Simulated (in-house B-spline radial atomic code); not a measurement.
# Pa⁷⁶⁺: excited configurations

Wanted: excitation energies of Pa⁷⁶⁺ as differences of total energies (ΔSCF).

The numbers are computed with in-house B-spline radial atomic code version 1 (Dirac-Hartree-Fock, average of configuration, Fermi nucleus, basis-set limit), except any that are marked as measured or tabulated.

## Step 1: Starting point

* element: protactinium (Z = 91)
* charge: +76
* electrons: 15
* configuration: [Ne] 3s2 3p3
* Hamiltonian: Dirac-Coulomb
* nucleus: Fermi, rms radius 5.700 fm

Outer shells as boxes (Hund's rule):

[Ne] 3s2 3p3
```
[Ne] core
3s [↑↓]
3p [↑ ][↑ ][↑ ]
```

The boxes draw the filling by Hund's rule, which heavy ions in jj coupling don't follow; these runs average over all states of the configuration.

Input settings:

```ini
Z = 91
electrons = 15.0
configuration = [Ne] 3s2 3p3
hamiltonian = dirac
method = hf
spin_polarised = False
nucleus = fermi
rms_radius = 5.699522479557397
mass_number = 231
atomic_mass = 231.0358825
speed_of_light = 137.035999084
```

From the earlier run of the reference: total energy -19728.068527 hartree. Levels, eight at most:

```
orbital  occupation  energy (eV)  <r> (bohr)
  1s1/2           2    -120487.5     0.01387
  2s1/2           2     -28033.2     0.05684
  2p1/2           2     -27310.4     0.04614
  2p3/2           4     -23598.4     0.05586
  3s1/2           2     -11217.3      0.1399
  3p1/2           1     -10964.3      0.1305
  3p3/2           2     -9966.78      0.1450
```

## Step 2: Configuration [Ne] 3s1 3p3 3d1

Settings: those of step 1 with these lines changed.

```diff
@@ -2,3 +2,3 @@
 electrons = 15.0
-configuration = [Ne] 3s2 3p3
+configuration = [Ne] 3s1 3p3 3d1
 hamiltonian = dirac
```

Main fields of the result record, rounded:

```text
{
  "status": "converged",
  "iterations": 7,
  "energy [hartree]": {"total": -19666.0115534, "kinetic": 25029.1810992, "nuclear": -46076.7884282, "coulomb": 1578.00202167, "exact_exchange": -196.406246062},
  "breit [hartree]": {"gaunt": 31.4862, "retardation": -2.868994, "frequency_dependence": -0.8380428},
  "qed [hartree]": {"self_energy": 31.27608, "uehling": -7.741997, "wichmann_kroll": 0.4069658},
  "recoil [hartree]": 0.03216795,
  "total_with_corrections [hartree]": -19614.2591671,
  "orbitals [hartree, bohr; first row names the columns]": [
    ["name", "occ", "eps", "<r>"],
    ["1s1/2", 2.0, -4428.2357, 0.01387],
    ["2s1/2", 2.0, -1029.372, 0.056877],
    ["2p1/2", 2.0, -1003.2174, 0.046135],
    ["2p3/2", 4.0, -866.68941, 0.055859],
    ["3s1/2", 1.0, -412.23155, 0.13995],
    ["3p1/2", 1.0, -402.29902, 0.13052],
    ["3p3/2", 2.0, -365.64848, 0.14513],
    ["3d3/2", 0.4, -354.91488, 0.12326],
    ["3d5/2", 0.6, -347.02423, 0.12759]
  ],
  "sum_r [bohr^k]": {"-1": 506.4669, "1": 1.143785, "2": 0.1383925},
  "energy_minus_base [hartree]": 62.0569734,
  "energy_minus_base_with_corrections [hartree]": 61.3783662
}
```

Run time: 0.34 s. Hardware: 1 thread, shared host.

energy_minus_base is the energy less that of the reference run.

## Step 3: [Ne] 3s1 3p3 4f1

Settings: those of step 2 with these lines changed.

```diff
@@ -2,3 +2,3 @@
 electrons = 15.0
-configuration = [Ne] 3s1 3p3 3d1
+configuration = [Ne] 3s1 3p3 4f1
 hamiltonian = dirac
```

Result record:

```text
{
  "status": "converged",
  "iterations": 7,
  "energy [hartree]": {"total": -19504.3880185, "kinetic": 24860.9114907, "nuclear": -45701.6325504, "coulomb": 1530.32246554, "exact_exchange": -193.989424389},
  "breit [hartree]": {"gaunt": 31.18302, "retardation": -2.803126, "frequency_dependence": -0.835566},
  "qed [hartree]": {"self_energy": 31.27767, "uehling": -7.744384, "wichmann_kroll": 0.4070899},
  "recoil [hartree]": 0.0324733,
  "total_with_corrections [hartree]": -19452.8708486,
  "orbitals [hartree, bohr; first row names the columns]": [
    ["name", "occ", "eps", "<r>"],
    ["1s1/2", 2.0, -4432.4059, 0.01387],
    ["2s1/2", 2.0, -1033.0649, 0.056838],
    ["2p1/2", 2.0, -1007.0557, 0.046101],
    ["2p3/2", 4.0, -870.36058, 0.055803],
    ["3s1/2", 1.0, -414.05802, 0.1396],
    ["3p1/2", 1.0, -404.24846, 0.13015],
    ["3p3/2", 2.0, -367.36383, 0.14469],
    ["4f5/2", 0.42857, -189.29354, 0.22541],
    ["4f7/2", 0.57143, -187.94926, 0.2281]
  ],
  "sum_r [bohr^k]": {"-1": 502.3443, "1": 1.242916, "2": 0.1769943},
  "energy_minus_base [hartree]": 223.680508,
  "energy_minus_base_with_corrections [hartree]": 222.766685
}
```

It took 0.37 s on 1 thread, shared host.

## Step 4: Configuration [Ne] 3s1 3p3 6g1

Settings: those of step 3 with these lines changed.

```diff
@@ -2,3 +2,3 @@
 electrons = 15.0
-configuration = [Ne] 3s1 3p3 4f1
+configuration = [Ne] 3s1 3p3 6g1
 hamiltonian = dirac
```

Result record:

```text
{
  "status": "converged",
  "iterations": 7,
  "energy [hartree]": {"total": -19398.7574747, "kinetic": 24753.8171482, "nuclear": -45451.7288836, "coulomb": 1492.70554922, "exact_exchange": -193.551288492},
  "breit [hartree]": {"gaunt": 31.1682, "retardation": -2.799643, "frequency_dependence": -0.8364675},
  "qed [hartree]": {"self_energy": 31.27981, "uehling": -7.744814, "wichmann_kroll": 0.4071125},
  "recoil [hartree]": 0.03221631,
  "total_with_corrections [hartree]": -19347.2510594,
  "orbitals [hartree, bohr; first row names the columns]": [
    ["name", "occ", "eps", "<r>"],
    ["1s1/2", 2.0, -4435.1625, 0.01387],
    ["2s1/2", 2.0, -1035.8223, 0.056836],
    ["2p1/2", 2.0, -1009.8167, 0.046099],
    ["2p3/2", 4.0, -873.11586, 0.055799],
    ["3s1/2", 1.0, -416.47554, 0.13946],
    ["3p1/2", 1.0, -406.70935, 0.13001],
    ["3p3/2", 2.0, -369.73009, 0.1445],
    ["6g7/2", 0.44444, -83.016087, 0.5643],
    ["6g9/2", 0.55556, -82.792344, 0.56646]
  ],
  "sum_r [bohr^k]": {"-1": 499.5981, "1": 1.580766, "2": 0.4796665},
  "energy_minus_base [hartree]": 329.311052,
  "energy_minus_base_with_corrections [hartree]": 328.386474
}
```

It took 0.39 s on 1 thread, shared host.

## Step 5: Run with [Ne] 3s2 3p2 5f1

Settings: those of step 4 with these lines changed.

```diff
@@ -2,3 +2,3 @@
 electrons = 15.0
-configuration = [Ne] 3s1 3p3 6g1
+configuration = [Ne] 3s2 3p2 5f1
 hamiltonian = dirac
```

Result record:

```text
{
  "status": "converged",
  "iterations": 7,
  "energy [hartree]": {"total": -19470.1660366, "kinetic": 24900.0363874, "nuclear": -45680.9104813, "coulomb": 1508.96383969, "exact_exchange": -198.255782481},
  "breit [hartree]": {"gaunt": 31.0519, "retardation": -2.759151, "frequency_dependence": -0.7981121},
  "qed [hartree]": {"self_energy": 31.75115, "uehling": -7.87345, "wichmann_kroll": 0.4133766},
  "recoil [hartree]": 0.03292484,
  "total_with_corrections [hartree]": -19418.3473982,
  "orbitals [hartree, bohr; first row names the columns]": [
    ["name", "occ", "eps", "<r>"],
    ["1s1/2", 2.0, -4434.3788, 0.013869],
    ["2s1/2", 2.0, -1035.1934, 0.056789],
    ["2p1/2", 2.0, -1008.8693, 0.0461],
    ["2p3/2", 4.0, -872.1757, 0.0558],
    ["3s1/2", 2.0, -414.97501, 0.13958],
    ["3p1/2", 0.66667, -406.2635, 0.13006],
    ["3p3/2", 1.3333, -369.38839, 0.1445],
    ["5f5/2", 0.42857, -120.96256, 0.39796],
    ["5f7/2", 0.57143, -120.26146, 0.40107]
  ],
  "sum_r [bohr^k]": {"-1": 502.119, "1": 1.414983, "2": 0.3006825},
  "energy_minus_base [hartree]": 257.90249,
  "energy_minus_base_with_corrections [hartree]": 257.290135
}
```

It took 0.34 s on 1 thread, shared host.

## Step 6: Run with [Ne] 3s2 3p2 7d1

Settings: those of step 5 with these lines changed.

```diff
@@ -2,3 +2,3 @@
 electrons = 15.0
-configuration = [Ne] 3s2 3p2 5f1
+configuration = [Ne] 3s2 3p2 7d1
 hamiltonian = dirac
```

Result record:

```text
{
  "status": "converged",
  "iterations": 7,
  "energy [hartree]": {"total": -19411.8989007, "kinetic": 24841.6711199, "nuclear": -45542.9258106, "coulomb": 1487.55548197, "exact_exchange": -198.199692013},
  "breit [hartree]": {"gaunt": 31.06445, "retardation": -2.762255, "frequency_dependence": -0.7985639},
  "qed [hartree]": {"self_energy": 31.75276, "uehling": -7.873595, "wichmann_kroll": 0.4133841},
  "recoil [hartree]": 0.03275199,
  "total_with_corrections [hartree]": -19360.0699706,
  "orbitals [hartree, bohr; first row names the columns]": [
    ["name", "occ", "eps", "<r>"],
    ["1s1/2", 2.0, -4435.8988, 0.013869],
    ["2s1/2", 2.0, -1036.7499, 0.05679],
    ["2p1/2", 2.0, -1010.4173, 0.046101],
    ["2p3/2", 4.0, -873.73067, 0.0558],
    ["3s1/2", 2.0, -416.44877, 0.13954],
    ["3p1/2", 0.66667, -407.7502, 0.13002],
    ["3p3/2", 1.3333, -370.84729, 0.14444],
    ["7d3/2", 0.4, -62.653123, 0.88147],
    ["7d5/2", 0.6, -62.055273, 0.89049]
  ],
  "sum_r [bohr^k]": {"-1": 500.6027, "1": 1.901947, "2": 1.004232},
  "energy_minus_base [hartree]": 316.169626,
  "energy_minus_base_with_corrections [hartree]": 315.567563
}
```

It took 0.36 s on 1 thread, shared host.

## Step 7: Energies above the reference

| net move | configuration | energy above the reference (eV) | with Breit, QED, recoil (eV) | largest <r> (bohr) |
| --- | --- | --- | --- | --- |
| 3s → 3d | [Ne] 3s1 3p3 3d1 | 1688.66 | 1670.19 | 0.145 |
| 3s → 4f | [Ne] 3s1 3p3 4f1 | 6086.66 | 6061.79 | 0.228 |
| 3p → 5f | [Ne] 3s2 3p2 5f1 | 7017.88 | 7001.22 | 0.401 |
| 3p → 7d | [Ne] 3s2 3p2 7d1 | 8603.41 | 8587.03 | 0.890 |
| 3s → 6g | [Ne] 3s1 3p3 6g1 | 8961.01 | 8935.85 | 0.566 |

Quantum defects of the promoted electron, δ = n − ζ/√(−2ε) with ζ = 77 and ε its orbital energy in hartree:

| promotion | δ |
| --- | --- |
| 3s → 4f | 0.035 |
| 3p → 5f | 0.041 |
| 3p → 7d | 0.102 |
| 3s → 6g | 0.020 |

**Reading.** The energies run from 1688.66 eV (3s → 3d) to 8961.01 eV (3s → 6g). Of those tabulated, the defect is largest for 7d (0.10) and least for 6g (0.02); at this charge much of the defect is relativistic. These are averages over configurations, without correlation, not spectroscopic levels.
